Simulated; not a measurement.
# Ag2IBr (ordered alloy on rocksalt lattice): maximally localised Wannier functions, part 2 of 4

Where do the localised orbitals of Ag2IBr (ordered alloy on rocksalt lattice) sit, how far are they spread, and how do the settings change that? Plan: PBE, anion s p, 4×4×4; PBE, anion s p, 6×6×6; PBE, anion p, 4×4×4; PBE, metal d and anion p, 4×4×4; PBE, metal d, 4×4×4; r2SCAN, anion s p, 4×4×4; r2SCAN, metal d and anion p, 4×4×4; r2SCAN, metal d, 4×4×4; HSE06, anion s p, 4×4×4; HSE06, metal d and anion p, 4×4×4 (level, trial orbitals, Wannier mesh).

Plane waves, PAW; no spin-orbit coupling unless a run is so named. The steps go on from the part before.

## 4. PBE, anion p, 4×4×4

File input.yaml:

```yaml
crystal:
  lattice:
    - [2.1169763282, 1.2222368529, 6.8204748764]
    - [-2.1169763282, 1.2222368529, 6.8204748764]
    - [0.0, -2.4444737059, 6.8204748764]
  atoms:
    - { symbol: Br, position: [1.0, 0.0, 0.0] }
    - { symbol: I, position: [0.5, 0.5, 0.5] }
    - { symbol: Ag, position: [0.2535897724, 0.2535897724, 0.2535897724] }
    - { symbol: Ag, position: [0.7464102276, 0.7464102276, 0.7464102276] }
kpoints:
  mp_grid: { grid: [6, 6, 6] }
  band_path:
    path:
      - [[0.0, 0.0, 0.0], [0.5, 0.5, 0.5], [0.8119246349916, 0.1880753650084, 0.5]]
      - [[0.5, -0.1880753650084, 0.1880753650084], [0.5, 1.171249779636e-17, 1.171249779636e-17], [0.0, 0.0, 0.0], [0.3440376825042, -0.3440376825042, 8.25177769321e-18]]
      - [[0.6559623174958, -3.683304134638e-17, 0.3440376825042], [0.5, 3.384595157503e-17, 0.5], [0.0, 0.0, 0.0]]
    npoints: 10
hamiltonian:
  xc: pbe
scf:
  occupations: { method: fixed }
  n_extra_bands: 6
output:
  forces: false
  stress: false
  eigenvalues: true
  wannier:
    kmesh: [4, 4, 4]
    projections: [{ species: Br, l: p, shell: 4 }, { species: I, l: p, shell: 5 }]
    minimise: true
    write_hr: true
    conv_tol: 1.0e-08
    max_iter: 3000
```

Run with:

```bash
dft run input.yaml --threads 4 --pin off --max-ram 3686MiB --backend cpu --events-out ev --progress --plain --runs-dir out
```

Log:

```text
Warning: RAYON_NUM_THREADS=4 ignored (pool sized by the plan → 4); use --threads N
basis.fft_grid_basis auto: the FFT boxes are laid along the combinations [[1, 0, -1], [0, 1, -1], [0, 0, 1]] of the cell's own vectors, 4.234, 4.234 and 7.245 Å long. The dense box has 30×30×50 points. Along the cell's own vectors, as sized, it would have 50×50×50, 2.78 times as many. Of the 12 symmetry operations that the crystal satisfies within crystal.symmetry.tolerance (time reversal apart; of a slab, those that keep its plane) the dense box along the cell's own vectors carries 12, and the one as laid loses 8 of those. basis.fft_grid_basis: typed keeps the cell's own vectors: state it where this run's energies or levels are differenced outside the engine with another run's, or held beside a run that keeps those vectors.
scf.n_extra_bands = 6 over 31 filled bands (N_el = 62.0): the run solves 37 bands
Engine: dft, aarch64-unknown-linux-gnu
Pseudopotentials: kind: paw
Pseudopotential: Br, paw, valence charge 7, recommended cutoff 420 eV (normal), Br.paw
Pseudopotential: I, paw, valence charge 17, recommended cutoff 420 eV (normal), I.paw
Pseudopotential: Ag, paw, valence charge 19, recommended cutoff 420 eV (normal), Ag.paw
Functional definition: PBE
  parameter kappa = 0.804
  parameter beta = 0.06672455060314922
  exchange = pbe_x(kappa = kappa, mu = beta*pi^2/3)
  correlation = pbe_c(beta = beta)
Crystal: 4 atoms, lattice volume = 105.886 Å³
Basis set: ecut = 420 eV, 2057 PW (Γ), FFT grids on a1−a3, a2−a3, a3
Bands: 37, of which v1, the nominal top of the filled ones, is band 31 counted from 1 (30 counted from 0)
Symmetry: 12 space group operations
Space group: R-3m (ITA 166), of the structure as read, at distance tolerance 4.7e-5 Å
k-points: 32 of 216
Non-local potential: Br, projectors of the file, l = 0: 2, l = 1: 2, l = 2: 2
Non-local potential: I, projectors of the file, l = 0: 2, l = 1: 2, l = 2: 2, l = 3: 2
Non-local potential: Ag, projectors of the file, l = 0: 3, l = 1: 2, l = 2: 2, l = 3: 1
PAW form: soft (Blöchl's): semilocal exchange-correlation on the pseudo side does not see the compensation charge
PAW one-centre angular grid: Br, 110 points (default); XC on 64 Gauss nodes
PAW one-centre angular grid: I, 590 points (default); XC on 64 Gauss nodes
PAW one-centre angular grid: Ag, 590 points (default); XC on 64 Gauss nodes
Initial density: superposition of atomic densities (neutral atoms: chi_scale 0, normalization atom), corrected by the library's trained network
Initial wavefunctions: pseudopotential atomic-orbital guess
Functional: x = pbe(κ = 0.804, μ = 0.2195149727645171), c = pbe(β = 0.06672455060314922)
SCF iter   1: F=—  HF=-25478.159545 eV  |F-HF|=—  |Δ(HF+E_count)|=         —  Δρ=5.87e-4  dr2=5.17e-4  ethr=1.77e-3  ⟨swp⟩=5.2  Hψ=3911  notcnv=0  defer=126
preconditioner: auto → Resta (q_TF=auto, 2.495 Å⁻¹)  ε∞=6.4  [insulator: Δε(μ)=0.669 eV  Ē_g=9.306 eV  n_scr=28 (ndim 8)  ℏωp=21.7 eV  f_vac=0.039  ε∞_Penn≈6.4]
SCF iter   2: F=—  HF=-25478.160460 eV  |F-HF|=—  |Δ(HF+E_count)|=   9.15e-4  Δρ=4.45e-4  dr2=2.69e-4  ethr=8.34e-7  ⟨swp⟩=3.3  Hψ=2942  notcnv=0  defer=128
SCF iter   3: F=—  HF=-25478.160492 eV  |F-HF|=—  |Δ(HF+E_count)|=   3.15e-5  Δρ=2.11e-4  dr2=4.51e-5  ethr=4.35e-7  ⟨swp⟩=2.0  Hψ=2067  notcnv=0  defer=128
SCF iter   4: F=—  HF=-25478.160499 eV  |F-HF|=—  |Δ(HF+E_count)|=   7.35e-6  Δρ=6.90e-5  dr2=4.15e-6  ethr=7.27e-8  ⟨swp⟩=2.2  Hψ=1657  notcnv=0  defer=126
SCF iter   5: F=—  HF=-25478.160501 eV  |F-HF|=—  |Δ(HF+E_count)|=   2.22e-6  Δρ=2.91e-5  dr2=8.42e-7  ethr=6.70e-9  ⟨swp⟩=2.2  Hψ=1720  notcnv=0  defer=126
SCF iter   6: F=-25478.160502 eV  HF=-25478.160502 eV  |F-HF|=2.47e-8  |Δ(HF+E_count)|=   8.10e-7  Δρ=5.60e-6  dr2=5.70e-8  ethr=1.61e-10  ⟨swp⟩=9.3  Hψ=5538  notcnv=0
SCF 1 converged in 6 iterations: F = -25478.160502 eV  dr2 = 5.70e-8
NSCF: frozen V_eff on 73 k-points
NSCF: frozen V_eff on 16 k-points
the Wannier pass solved 16 of the 64 points of its mesh, and has the states at the others by symmetry: states obtained by the crystal's operations at points that were solved too leave a residual of 1.06e-12 eV (read by the count's bands and the next), within 8.33e-6 eV
SCF converged after 6 iterations
Free energy (F): -25478.160502 eV
Harris-Foulkes:  -25478.160502 eV  (|F-HF|=2.47e-8)
Internal energy: -25478.160502 eV  (E = F + TS)
E sigma→0 (E₀):  -25478.160502 eV
Fermi energy:    8.628840 eV
--- Per-component energies (eV) ---
  E_band       = -1065.404747
  E_kinetic    = 1377.924143
  E_local      = -8200.270233  (includes V_loc(G=0)·N_el)
  E_nonlocal   = 146.097647
  E_hartree    = 3784.184193
  E_xc         = -758.610004
  E_vxc        = -696.999759  (∫ρ·V_xc dr)
  E_paw        = -14873.110407  (= ΣΔE_a)
  E_vpaw       = -1260.526833  (= ΣTr[D̂ρ^β])
  E_aug_tail   = 0.000643  (compensation charges beyond the density's cutoff)
  E_ewald      = -6954.376485
  E_smearing   = -0.000000  (= −TS)
  E_closure    = -0.000000  (closes the sum)
  Σ components = -25478.160502   (vs F -25478.160502, Δ=0.00e0)
--- Band table (eV; the first three rows and the last of 32) ---
  k-point 0: bands = ["-81.7575", "-81.7575", "-45.2856", "-45.2845", "-45.2820", "-45.2820", "-45.2818", "-45.2818", "-36.0954", "-36.0914", "-36.0914", "-36.0772", "-36.0772", "-6.2120", "-4.0203", "3.5316", "4.4630", "4.4630", "5.5759", "5.5759", "5.5981", "5.5981", "5.6140", "5.8508", "5.8508", "6.1881", "6.8905", "6.8905", "6.9836", "8.6288", "8.6288", "9.3069", "12.1848", "14.5059", "14.5059", "14.8056", "17.4804"]
  k-point 1: bands = ["-81.7575", "-81.7575", "-45.2855", "-45.2846", "-45.2821", "-45.2820", "-45.2819", "-45.2818", "-36.0953", "-36.0914", "-36.0914", "-36.0772", "-36.0770", "-6.1633", "-3.9426", "3.7796", "4.5166", "4.5510", "4.9909", "5.3912", "5.4370", "5.6233", "5.6557", "5.8313", "5.8471", "6.1683", "6.4343", "7.0110", "7.3522", "7.6060", "8.3689", "10.5688", "12.6915", "13.4747", "15.1193", "15.9013", "16.2196"]
  k-point 2: bands = ["-81.7575", "-81.7575", "-45.2853", "-45.2848", "-45.2824", "-45.2823", "-45.2821", "-45.2819", "-36.0952", "-36.0915", "-36.0914", "-36.0771", "-36.0767", "-6.0660", "-3.7674", "4.1453", "4.2542", "4.6312", "4.7281", "5.0247", "5.0913", "5.6508", "5.7892", "5.8168", "5.8603", "6.1688", "6.3129", "6.3803", "7.1318", "7.6783", "7.9242", "11.6688", "11.9729", "14.2337", "14.5487", "15.7385", "16.0582"]
  k-point 31: bands = ["-81.7575", "-81.7575", "-45.2852", "-45.2849", "-45.2819", "-45.2819", "-45.2818", "-45.2818", "-36.0954", "-36.0914", "-36.0914", "-36.0772", "-36.0772", "-6.1945", "-4.0672", "4.5923", "4.6674", "4.7518", "4.7518", "5.0245", "5.0245", "5.6941", "5.6941", "5.7404", "5.7404", "6.0448", "6.2049", "7.4972", "7.4972", "8.2402", "8.2402", "11.2950", "11.7366", "14.8368", "15.4760", "15.7382", "15.7382"]
Wannier search: line search 1 of at most 3000: gauge-dependent spread (as the search counts it) 0.7458780 Å², largest recent change 1.2e-1 Å² and fall left 1.7e-4 Å² against conv_tol 1.0e-8 Å², 0 stops escaped
```

Run time: 3.9 s. Hardware: 4 threads of Arm Neoverse V2, shared host; peak memory 0.44 GiB.

wannier.win names the bands that the functions span: combinations of 16-31 (counted from 1; 31 are filled). Combinations are drawn from entangled bands, so such a model needn't follow any one band.

The head of wannier.spreads.toml:

```toml
omega_i_ang2 = 24.621692575788863
omega_d_ang2 = 0.000000000000000041245958483431055
omega_od_ang2 = 0.742762105945427
omega_total_ang2 = 25.36445468173429
least_projectability = 0.7677108409218032
b_vectors_match_mmn = true
n_iter = 52
converged = true
rejected_fitted_steps = 1
```

The functions (centres in Å, on-site energies from the top of the filled bands):

```
n      x      y       z  spread (Å²)  on-site (eV)  nearest atoms  distance (Å)
1  2.117  1.222   6.820        3.920        -2.699            Br1          0.00
2  2.117  1.222   6.820        4.038        -2.803            Br1          0.00
3  2.117  1.222   6.820        4.038        -2.803            Br1          0.00
4  0.000  0.000  10.231        4.750        -2.315             I2          0.00
5  0.000  0.000  10.231        4.310        -2.238             I2          0.00
6  0.000  0.000  10.231        4.310        -2.238             I2          0.00
```

The largest hoppings ⟨m, 0|H|n, R⟩, one of each Hermitian pair (signs follow the phases of the functions):

```
m  n       R  distance (Å)  t (eV)
6  6  1 0 -1          4.23   0.618
5  5  1 -1 0          4.23   0.618
2  2  1 -1 0          4.23   0.524
3  3  1 0 -1          4.23   0.524
5  6  0 1 -1          4.23  -0.434
6  5  0 1 -1          4.23  -0.434
1  4  1 0 -1          4.20   0.427
4  1   0 1 0          4.20   0.427
```

Interpolated bands at the corners of the path, eV from the top of the filled bands:

```
point     e1     e2     e3     e4     e5     e6
    Γ  -5.01  -1.75  -1.75  -1.65  -0.13  -0.13
    T  -3.84  -3.67  -1.28  -1.28  -0.41  -0.41
  H_2  -4.44  -4.38  -3.28  -2.75  -1.59  -1.17
  H_0  -4.44  -4.38  -3.28  -2.75  -1.59  -1.17
    L  -4.48  -4.42  -2.69  -1.86  -1.84  -0.99
    Γ  -5.01  -1.75  -1.75  -1.65  -0.13  -0.13
  S_0  -4.47  -4.23  -3.56  -2.66  -1.67  -1.21
  S_2  -4.47  -4.23  -3.56  -2.66  -1.67  -1.21
    F  -5.05  -4.12  -2.67  -2.57  -0.38  -0.22
    Γ  -5.01  -1.75  -1.75  -1.65  -0.13  -0.13
```

Along the path each interpolated band stays within 0.23, 0.24, 0.51, 0.41, 0.45, 0.36 eV of the nearest computed level, from the lowest band up.

## 5. PBE, metal d and anion p, 4×4×4

input.yaml, as its differences from that of step 4:

```diff
@@ -29,3 +29,6 @@
     kmesh: [4, 4, 4]
-    projections: [{ species: Br, l: p, shell: 4 }, { species: I, l: p, shell: 5 }]
+    projections:
+      - { species: Ag, l: d, shell: 4 }
+      - { species: Br, l: p, shell: 4 }
+      - { species: I, l: p, shell: 5 }
     minimise: true
```

Run with:

```bash
dft run input.yaml --threads 4 --pin off --max-ram 3686MiB --backend cpu --events-out ev --progress --plain --runs-dir out
```

Log:

```text
Warning: RAYON_NUM_THREADS=4 ignored (pool sized by the plan → 4); use --threads N
basis.fft_grid_basis auto: the FFT boxes are laid along the combinations [[1, 0, -1], [0, 1, -1], [0, 0, 1]] of the cell's own vectors, 4.234, 4.234 and 7.245 Å long. The dense box has 30×30×50 points. Along the cell's own vectors, as sized, it would have 50×50×50, 2.78 times as many. Of the 12 symmetry operations that the crystal satisfies within crystal.symmetry.tolerance (time reversal apart; of a slab, those that keep its plane) the dense box along the cell's own vectors carries 12, and the one as laid loses 8 of those. basis.fft_grid_basis: typed keeps the cell's own vectors: state it where this run's energies or levels are differenced outside the engine with another run's, or held beside a run that keeps those vectors.
scf.n_extra_bands = 6 over 31 filled bands (N_el = 62.0): the run solves 37 bands
[... 10 set-up lines as earlier in the session ...]
Crystal: 4 atoms, lattice volume = 105.886 Å³
Basis set: ecut = 420 eV, 2057 PW (Γ), FFT grids on a1−a3, a2−a3, a3
Bands: 37, of which v1, the nominal top of the filled ones, is band 31 counted from 1 (30 counted from 0)
[... 2 set-up lines as earlier in the session ...]
k-points: 32 of 216
[... 10 set-up lines as earlier in the session ...]
SCF iter   1: F=—  HF=-25478.159545 eV  |F-HF|=—  |Δ(HF+E_count)|=         —  Δρ=5.87e-4  dr2=5.17e-4  ethr=1.77e-3  ⟨swp⟩=5.2  Hψ=3911  notcnv=0  defer=126
preconditioner: auto → Resta (q_TF=auto, 2.495 Å⁻¹)  ε∞=6.4  [insulator: Δε(μ)=0.669 eV  Ē_g=9.306 eV  n_scr=28 (ndim 8)  ℏωp=21.7 eV  f_vac=0.039  ε∞_Penn≈6.4]
SCF iter   2: F=—  HF=-25478.160460 eV  |F-HF|=—  |Δ(HF+E_count)|=   9.15e-4  Δρ=4.45e-4  dr2=2.69e-4  ethr=8.34e-7  ⟨swp⟩=3.3  Hψ=2942  notcnv=0  defer=128
SCF iter   3: F=—  HF=-25478.160492 eV  |F-HF|=—  |Δ(HF+E_count)|=   3.15e-5  Δρ=2.11e-4  dr2=4.51e-5  ethr=4.35e-7  ⟨swp⟩=2.0  Hψ=2067  notcnv=0  defer=128
SCF iter   4: F=—  HF=-25478.160499 eV  |F-HF|=—  |Δ(HF+E_count)|=   7.35e-6  Δρ=6.90e-5  dr2=4.15e-6  ethr=7.27e-8  ⟨swp⟩=2.2  Hψ=1657  notcnv=0  defer=126
SCF iter   5: F=—  HF=-25478.160501 eV  |F-HF|=—  |Δ(HF+E_count)|=   2.22e-6  Δρ=2.91e-5  dr2=8.42e-7  ethr=6.70e-9  ⟨swp⟩=2.2  Hψ=1720  notcnv=0  defer=126
SCF iter   6: F=-25478.160502 eV  HF=-25478.160502 eV  |F-HF|=2.47e-8  |Δ(HF+E_count)|=   8.10e-7  Δρ=5.60e-6  dr2=5.70e-8  ethr=1.61e-10  ⟨swp⟩=9.3  Hψ=5538  notcnv=0
SCF 1 converged in 6 iterations: F = -25478.160502 eV  dr2 = 5.70e-8
NSCF: frozen V_eff on 73 k-points
NSCF: frozen V_eff on 16 k-points
the Wannier pass solved 16 of the 64 points of its mesh, and has the states at the others by symmetry: states obtained by the crystal's operations at points that were solved too leave a residual of 1.06e-12 eV (read by the count's bands and the next), within 8.33e-6 eV
SCF converged after 6 iterations
Free energy (F): -25478.160502 eV
Harris-Foulkes:  -25478.160502 eV  (|F-HF|=2.47e-8)
Internal energy: -25478.160502 eV  (E = F + TS)
E sigma→0 (E₀):  -25478.160502 eV
Fermi energy:    8.628840 eV
--- Per-component energies (eV) ---
  E_band       = -1065.404747
  E_kinetic    = 1377.924143
  E_local      = -8200.270233  (includes V_loc(G=0)·N_el)
  E_nonlocal   = 146.097647
  E_hartree    = 3784.184193
  E_xc         = -758.610004
  E_vxc        = -696.999759  (∫ρ·V_xc dr)
  E_paw        = -14873.110407  (= ΣΔE_a)
  E_vpaw       = -1260.526833  (= ΣTr[D̂ρ^β])
  E_aug_tail   = 0.000643  (compensation charges beyond the density's cutoff)
  E_ewald      = -6954.376485
  E_smearing   = -0.000000  (= −TS)
  E_closure    = -0.000000  (closes the sum)
  Σ components = -25478.160502   (vs F -25478.160502, Δ=0.00e0)
--- Band table (eV; the first three rows and the last of 32) ---
  k-point 0: bands = ["-81.7575", "-81.7575", "-45.2856", "-45.2845", "-45.2820", "-45.2820", "-45.2818", "-45.2818", "-36.0954", "-36.0914", "-36.0914", "-36.0772", "-36.0772", "-6.2120", "-4.0203", "3.5316", "4.4630", "4.4630", "5.5759", "5.5759", "5.5981", "5.5981", "5.6140", "5.8508", "5.8508", "6.1881", "6.8905", "6.8905", "6.9836", "8.6288", "8.6288", "9.3069", "12.1848", "14.5059", "14.5059", "14.8056", "17.4804"]
  k-point 1: bands = ["-81.7575", "-81.7575", "-45.2855", "-45.2846", "-45.2821", "-45.2820", "-45.2819", "-45.2818", "-36.0953", "-36.0914", "-36.0914", "-36.0772", "-36.0770", "-6.1633", "-3.9426", "3.7796", "4.5166", "4.5510", "4.9909", "5.3912", "5.4370", "5.6233", "5.6557", "5.8313", "5.8471", "6.1683", "6.4343", "7.0110", "7.3522", "7.6060", "8.3689", "10.5688", "12.6915", "13.4747", "15.1193", "15.9013", "16.2196"]
  k-point 2: bands = ["-81.7575", "-81.7575", "-45.2853", "-45.2848", "-45.2824", "-45.2823", "-45.2821", "-45.2819", "-36.0952", "-36.0915", "-36.0914", "-36.0771", "-36.0767", "-6.0660", "-3.7674", "4.1453", "4.2542", "4.6312", "4.7281", "5.0247", "5.0913", "5.6508", "5.7892", "5.8168", "5.8603", "6.1688", "6.3129", "6.3803", "7.1318", "7.6783", "7.9242", "11.6688", "11.9729", "14.2337", "14.5487", "15.7385", "16.0582"]
  k-point 31: bands = ["-81.7575", "-81.7575", "-45.2852", "-45.2849", "-45.2819", "-45.2819", "-45.2818", "-45.2818", "-36.0954", "-36.0914", "-36.0914", "-36.0772", "-36.0772", "-6.1945", "-4.0672", "4.5923", "4.6674", "4.7518", "4.7518", "5.0245", "5.0245", "5.6941", "5.6941", "5.7404", "5.7404", "6.0448", "6.2049", "7.4972", "7.4972", "8.2402", "8.2402", "11.2950", "11.7366", "14.8368", "15.4760", "15.7382", "15.7382"]
Wannier search: line search 1 of at most 3000: gauge-dependent spread (as the search counts it) 0.6953696 Å², largest recent change 2.4e-2 Å² and fall left 2.4e-5 Å² against conv_tol 1.0e-8 Å², 0 stops escaped
WARN: <dir> 798 periodic images of 702 elements of H(R) lie 4.88e-4 to 1.95e-3 Å beyond their element's nearest image, near the 9.77e-4 Å window within which an element is shared among its images; whether they share it moves the interpolated H(k) by 4.6e-3 eV (Frobenius norm, root mean square over the Brillouin zone); at the model's own mesh points H(k) does not change
```

It took 4.2 s on 4 threads of Arm Neoverse V2, shared host; peak memory 0.44 GiB.

wannier.win names the bands that the functions span: 16-31 (counted from 1; 31 are filled).

The head of wannier.spreads.toml:

```toml
omega_i_ang2 = 20.387276033394414
omega_d_ang2 = 0.00009675920747097196
omega_od_ang2 = 0.6934039703669336
omega_total_ang2 = 21.080776762968817
least_projectability = 0.8416734121460484
b_vectors_match_mmn = true
n_iter = 90
converged = true
rejected_fitted_steps = 4
```

The functions (centres in Å, on-site energies from the top of the filled bands):

```
 n       x       y       z  spread (Å²)  on-site (eV)  nearest atoms  distance (Å)
 1  -0.001   0.001   5.186        0.738        -2.867            Ag3          0.00
 2   0.000  -0.003   5.182        0.839        -2.771            Ag3          0.01
 3   0.000   0.003   5.182        0.845        -2.763            Ag3          0.01
 4   0.000  -0.001   5.186        0.737        -2.867            Ag3          0.00
 5   0.001   0.001   5.186        0.738        -2.867            Ag3          0.00
 6   0.001  -0.001  15.276        0.738        -2.867            Ag4          0.00
 7   0.000   0.003  15.280        0.839        -2.771            Ag4          0.01
 8   0.000  -0.003  15.280        0.845        -2.763            Ag4          0.01
 9   0.000   0.001  15.276        0.737        -2.867            Ag4          0.00
10  -0.001  -0.001  15.276        0.738        -2.867            Ag4          0.00
11   2.117   1.222   6.820        1.983        -2.956            Br1          0.00
12   2.117   1.222   6.820        1.920        -3.090            Br1          0.00
13   2.117   1.222   6.820        1.919        -3.091            Br1          0.00
14   0.000   0.000  10.231        2.627        -2.691             I2          0.00
15   0.000   0.000  10.231        2.417        -2.587             I2          0.00
16   0.000   0.000  10.231        2.417        -2.587             I2          0.00
```

The largest hoppings ⟨m, 0|H|n, R⟩, one of each Hermitian pair (signs follow the phases of the functions):

```
 m   n        R  distance (Å)  t (eV)
 8  16    0 0 1          3.02   0.556
16   3    0 0 1          3.02  -0.556
13   3   1 0 -1          2.95   0.536
 8  13    0 1 0          2.95  -0.536
15   2    0 1 0          3.02  -0.492
 7  15    0 1 0          3.02   0.491
16  16   1 0 -1          4.23   0.477
15  15   1 -1 0          4.23   0.472
12   7  1 -1 -1          2.94  -0.464
 2  12    0 0 0          2.94   0.462
14   3    0 0 1          3.02   0.395
 8  14    0 0 1          3.02  -0.395
13   2   1 -1 0          2.94  -0.377
 7  13    0 0 1          2.94   0.376
```

Interpolated bands at the corners of the path, eV from the top of the filled bands (the lowest 8 left out):

```
point     e9    e10    e11    e12    e13    e14    e15    e16
    Γ  -2.78  -2.78  -2.44  -1.74  -1.74  -1.65   0.00   0.00
    T  -2.89  -2.89  -2.58  -2.42  -1.13  -1.13  -0.39  -0.39
  H_2  -2.77  -2.75  -2.53  -2.45  -1.92  -1.91  -1.23  -0.81
  H_0  -2.77  -2.75  -2.53  -2.45  -1.92  -1.92  -1.23  -0.81
    L  -2.76  -2.75  -2.54  -2.49  -1.61  -1.48  -1.31  -0.91
    Γ  -2.78  -2.78  -2.44  -1.74  -1.74  -1.65   0.00   0.00
  S_0  -2.77  -2.76  -2.52  -2.36  -2.28  -1.75  -1.25  -0.80
  S_2  -2.77  -2.76  -2.52  -2.36  -2.28  -1.75  -1.25  -0.81
    F  -2.70  -2.69  -2.66  -2.56  -2.56  -2.46  -0.11  -0.07
    Γ  -2.78  -2.78  -2.44  -1.74  -1.74  -1.65   0.00   0.00
```

Along the path each interpolated band stays within 0.02, 0.02, 0.01, 0.02, 0.03, 0.03, 0.01, 0.01, 0.01, 0.00, 0.02, 0.08 and so on, 0.07 at most for the rest, eV of the nearest computed level, from the lowest band up.

(Continued in part 3 of 4.)
